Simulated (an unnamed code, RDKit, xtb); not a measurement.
# C4H9FOSi: which of the isomers drawn lies lowest?, part 2 of 2

Which of a sample of isomers of C4H9FOSi is the most stable in the gas at 298.15 K, and what are its properties? The sample is small against all isomers, and the most stable one of this formula need not be in it.

xtb, the unnamed code and PySCF; isolated molecules.

## 9. The final energy

Single points at CCSD(T)/def2-SVP + MP2/def2-TZVPP - MP2/def2-SVP on the refined geometries decide the order.

c473b, CCSD(T)/def2-SVP:

input.yaml

```yaml
crystal:
  periodic: [false, false, false]
  atoms:
    - symbol: C
      position_ang: [-0.390784, 0.303597, -0.150156]
    - symbol: C
      position_ang: [-0.093252, -0.774691, -1.216215]
    - symbol: C
      position_ang: [1.391534, -0.331030, -1.166392]
    - symbol: C
      position_ang: [1.104432, 0.329742, 0.207803]
    - symbol: F
      position_ang: [-3.234354, -1.470476, -0.213089]
    - symbol: O
      position_ang: [-1.273525, -0.020890, 0.904399]
    - symbol: Si
      position_ang: [-2.905958, -0.188692, 0.735373]
    - symbol: H
      position_ang: [-3.497755, 0.993837, 0.056519]
    - symbol: H
      position_ang: [-3.456987, -0.442604, 2.082923]
    - symbol: H
      position_ang: [-0.704104, 1.253245, -0.624034]
    - symbol: H
      position_ang: [-0.635271, -0.721541, -2.172269]
    - symbol: H
      position_ang: [-0.234375, -1.774921, -0.780248]
    - symbol: H
      position_ang: [1.629099, 0.412393, -1.942533]
    - symbol: H
      position_ang: [2.155014, -1.121318, -1.196038]
    - symbol: H
      position_ang: [1.565044, 1.301914, 0.438338]
    - symbol: H
      position_ang: [1.291355, -0.366441, 1.039333]
basis:
  gaussian:
    orbitals: def2-SVP
correlation:
  method: ccsd_t
  frozen_orbitals: {Si: 5, C: 1, H: 0, F: 1, O: 1}
```

Launch:

```bash
$ dft run input.yaml --threads 4 --pin off --max-ram 7830MiB --events-out events.jsonl --progress --plain --runs-dir runs
```

The program printed (excerpt; [...] marks lines left out):

```text
Warning: RAYON_NUM_THREADS=4 ignored (pool sized by the plan → 4); use --threads N
Functional definition: HF
  name "HF"
[...]
1469 factors; integrals over basis functions are off by at most 1.4e-3 eV
[...]
mean field -16862.14738901 eV, -619.6724869720 hartree, gradient 1.7e-6 eV, S^2 0.000000; 0 other end points of the search recorded, 0 dependent functions left out
11 core orbitals not correlated: weight in the atoms' cores, before any rotation towards them, 1.000 or more for the frozen orbitals, at most 0.000 for the correlated occupied ones
reference -16862.14738901 eV, -619.6724869720 hartree; 21, 21 occupied and 115, 115 virtual orbitals, 1469 factors
second order -27.78413936 eV of doubles, -0.00000000 eV of singles
cycle   1  -28.66814379 eV  change   -8.8e-1 eV  update   1.1e-1
[...]
cycle   9  -29.53177216 eV  change   -7.4e-6 eV  update   1.5e-5
perturbative correction -0.80192257 eV, -0.0294701109 hartree
Total energy: -16892.48108374 eV, -620.7872296925 hartree
```

Run time: 28 s. Hardware: 4 threads of Arm Neoverse V2, shared host; peak memory 1.3 GiB.

## 10. c473b at MP2/def2-TZVPP

input.yaml

```yaml
crystal:
  periodic: [false, false, false]
  atoms:
    - {symbol: C, position_ang: [-0.390784, 0.303597, -0.150156]}
    - {symbol: C, position_ang: [-0.093252, -0.774691, -1.216215]}
    - {symbol: C, position_ang: [1.391534, -0.331030, -1.166392]}
    - {symbol: C, position_ang: [1.104432, 0.329742, 0.207803]}
    - {symbol: F, position_ang: [-3.234354, -1.470476, -0.213089]}
    - {symbol: O, position_ang: [-1.273525, -0.020890, 0.904399]}
    - {symbol: Si, position_ang: [-2.905958, -0.188692, 0.735373]}
    - {symbol: H, position_ang: [-3.497755, 0.993837, 0.056519]}
    - {symbol: H, position_ang: [-3.456987, -0.442604, 2.082923]}
    - {symbol: H, position_ang: [-0.704104, 1.253245, -0.624034]}
    - {symbol: H, position_ang: [-0.635271, -0.721541, -2.172269]}
    - {symbol: H, position_ang: [-0.234375, -1.774921, -0.780248]}
    - {symbol: H, position_ang: [1.629099, 0.412393, -1.942533]}
    - {symbol: H, position_ang: [2.155014, -1.121318, -1.196038]}
    - {symbol: H, position_ang: [1.565044, 1.301914, 0.438338]}
    - {symbol: H, position_ang: [1.291355, -0.366441, 1.039333]}
basis:
  gaussian:
    orbitals: def2-TZVPP
magnetization:
  spin_polarized: false
correlation:
  method: mp2
  frozen_orbitals: {Si: 5, C: 1, H: 0, F: 1, O: 1}
```

Launch:

```bash
$ dft run input.yaml --threads 4 --pin off --max-ram 7830MiB --events-out events.jsonl --progress --plain --runs-dir runs
```

The program printed:

```text
Warning: RAYON_NUM_THREADS=4 ignored (pool sized by the plan → 4); use --threads N
Functional definition: HF
  name "HF"
  exchange = exact_x
  correlation = 0
2107 factors; integrals over basis functions are off by at most 1.2e-3 eV
mean field evaluation 1: about -16869.9356 eV, gradient 4.9e1 eV
mean field evaluation 2: about -16870.3189 eV, gradient 4.9e1 eV
mean field evaluation 4: about -16875.7384 eV, gradient 5.1e0 eV
mean field evaluation 8: about -16875.8265 eV, gradient 3.2e-1 eV
mean field -16875.82676701 eV, -620.1751948413 hartree, gradient 1.6e-6 eV, S^2 0.000000; 0 other end points of the search recorded, 0 dependent functions left out
11 core orbitals not correlated: weight in the atoms' cores, before any rotation towards them, 1.000 or more for the frozen orbitals, at most 0.000 for the correlated occupied ones
reference -16875.82676701 eV, -620.1751948413 hartree; 21, 21 occupied and 322, 322 virtual orbitals, 2107 factors
second order -34.91069552 eV of doubles, -0.00000000 eV of singles
Total energy: -16910.73746253 eV, -621.4581392383 hartree
```

Wall time 7.8 s (4 threads of Arm Neoverse V2, shared host); peak memory 1.3 GiB.

## 11. c250a at CCSD(T)/def2-SVP

input.yaml

```yaml
crystal:
  periodic: [false, false, false]
  atoms:
    - {symbol: C, position_ang: [-0.414838, 1.291758, -0.354841]}
    - {symbol: C, position_ang: [0.971876, 1.813316, 0.045449]}
    - {symbol: C, position_ang: [1.645889, 0.530199, 0.549712]}
    - {symbol: C, position_ang: [1.101573, -0.511121, -0.429212]}
    - {symbol: F, position_ang: [-1.569561, 3.659596, -1.530871]}
    - {symbol: O, position_ang: [-0.210326, -0.070381, -0.783369]}
    - {symbol: Si, position_ang: [-1.216338, 2.096570, -1.860003]}
    - {symbol: H, position_ang: [-2.483761, 1.412923, -2.223190]}
    - {symbol: H, position_ang: [-0.241634, 2.074592, -2.983164]}
    - {symbol: H, position_ang: [-1.085094, 1.299545, 0.527603]}
    - {symbol: H, position_ang: [0.919306, 2.614205, 0.796625]}
    - {symbol: H, position_ang: [1.518611, 2.205969, -0.829057]}
    - {symbol: H, position_ang: [1.314131, 0.305086, 1.576379]}
    - {symbol: H, position_ang: [2.744621, 0.583484, 0.550257]}
    - {symbol: H, position_ang: [1.032641, -1.521992, 0.004870]}
    - {symbol: H, position_ang: [1.731105, -0.572176, -1.337269]}
basis:
  gaussian:
    orbitals: def2-SVP
correlation:
  method: ccsd_t
  frozen_orbitals: {Si: 5, C: 1, H: 0, F: 1, O: 1}
```

Launch:

```bash
$ dft run input.yaml --threads 4 --pin off --max-ram 7830MiB --events-out events.jsonl --progress --plain --runs-dir runs
```

The program printed (excerpt; [...] marks lines left out):

```text
Warning: RAYON_NUM_THREADS=4 ignored (pool sized by the plan → 4); use --threads N
Functional definition: HF
  name "HF"
[...]
1473 factors; integrals over basis functions are off by at most 1.5e-3 eV
[...]
mean field -16861.38655598 eV, -619.6445268738 hartree, gradient 2.9e-6 eV, S^2 0.000000; 0 other end points of the search recorded, 0 dependent functions left out
11 core orbitals not correlated: weight in the atoms' cores, before any rotation towards them, 1.000 or more for the frozen orbitals, at most 0.000 for the correlated occupied ones
reference -16861.38655598 eV, -619.6445268738 hartree; 21, 21 occupied and 115, 115 virtual orbitals, 1473 factors
second order -27.73514308 eV of doubles, -0.00000000 eV of singles
cycle   1  -28.65881118 eV  change   -9.2e-1 eV  update   1.2e-1
[...]
cycle   9  -29.53165206 eV  change   -1.7e-5 eV  update   2.4e-5
perturbative correction -0.81597009 eV, -0.0299863478 hartree
Total energy: -16891.73417813 eV, -620.7597814177 hartree
```

It took 29 s on 4 threads of Arm Neoverse V2, shared host; peak memory 1.3 GiB.

## 12. The ranking

Energies in kcal/mol from c473b; G adds the thermal terms to the CCSD(T)/def2-SVP + MP2/def2-TZVPP - MP2/def2-SVP energy. The columns left of the relaxed level are at the tight-binding geometries.

| label | SMILES | spin | GFN2-xTB | HF/STO-3G | r2SCAN-D4/def2-SVP | B3LYP-D3(BJ)/def2-SVP | HF/def2-SVP | MP2/def2-SVP | CCSD(T)/def2-SVP + MP2/def2-TZVPP - MP2/def2-SVP | G | share at equilibrium | T1 |
| --- | --- | --- | --- | --- | --- | --- | --- | --- | --- | --- | --- | --- |
| c473b | F[SiH2]OC1CCC1 | singlet | 0.0 | 0.0 | 0.0 | 0.0 | 0.0 | 0.0 | 0.0 | 0.0 | 100.0 % | 0.010 |
| c250a | F[SiH2][C@@H]1CCCO1 | singlet | 29.9 | -13.7 | 13.1 | 15.5 | 17.5 | 18.7 | 19.2 | 18.8 | < 0.1 % | 0.010 |

Lowest found: c473b, `F[SiH2]OC1CCC1`, a singlet. Bond lengths: C1–C2 1.545 Å, C2–C3 1.550 Å, C1–C4 1.538 Å, C3–C4 1.552 Å, C1–O6 1.413 Å, F5–Si7 1.628 Å, O6–Si7 1.650 Å, Si7–H8 1.486 Å, Si7–H9 1.478 Å, C1–H10 1.107 Å, C2–H11 1.100 Å, C2–H12 1.100 Å, C3–H13 1.101 Å, C3–H14 1.099 Å, C4–H15 1.100 Å, C4–H16 1.100 Å. Some angles: C1–C2–C3 87.9°, C2–C1–C4 89.2°, C2–C1–O6 118.4°, C4–C1–O6 116.0°, C2–C3–C4 88.5°, C1–C4–C3 88.1°, C1–O6–Si7 124.4°, F5–Si7–O6 109.8°, C1–C2–H11 118.1°, C1–C2–H12 109.7°.

```xyz
16

C    -0.3908    0.3036   -0.1502
C    -0.0933   -0.7747   -1.2162
C     1.3915   -0.3310   -1.1664
C     1.1044    0.3297    0.2078
F    -3.2344   -1.4705   -0.2131
O    -1.2735   -0.0209    0.9044
Si   -2.9060   -0.1887    0.7354
H    -3.4978    0.9938    0.0565
H    -3.4570   -0.4426    2.0829
H    -0.7041    1.2532   -0.6240
H    -0.6353   -0.7215   -2.1723
H    -0.2344   -1.7749   -0.7802
H     1.6291    0.4124   -1.9425
H     2.1550   -1.1213   -1.1960
H     1.5650    1.3019    0.4383
H     1.2914   -0.3664    1.0393
```

## 13. Outcome

The summary covers parts 1 to 2.

| quantity | value |
| --- | --- |
| lowest structure found | F[SiH2]OC1CCC1, singlet |
| next finalist | F[SiH2][C@@H]1CCCO1, singlet, 18.8 kcal/mol higher in G |
| share at equilibrium, among the finalists | 100.0 % |
| funnel | 43 starts, 38 minima at GFN2-xTB, 6 screening runs, 3 relaxed, 2 ranked |

What this shows: `F[SiH2]OC1CCC1` comes out lowest. The margin of 18.8 kcal/mol over the next finalist is beyond the usual error of the last level; it says nothing of structures that weren't ranked. GFN2-xTB, r2SCAN-D4/def2-SVP, B3LYP-D3(BJ)/def2-SVP, HF/def2-SVP and MP2/def2-SVP already put its bonding pattern lowest among the structures in one piece; HF/STO-3G favours the singlet F[SiH2][C@@H]1CCCO1. The search is not exhaustive (a finite list of starts, one conformer a finalist), so a lower isomer can't be ruled out. Only 14 drawn patterns were tried, so whole families of isomers are missing, and the result ranks this sample alone.
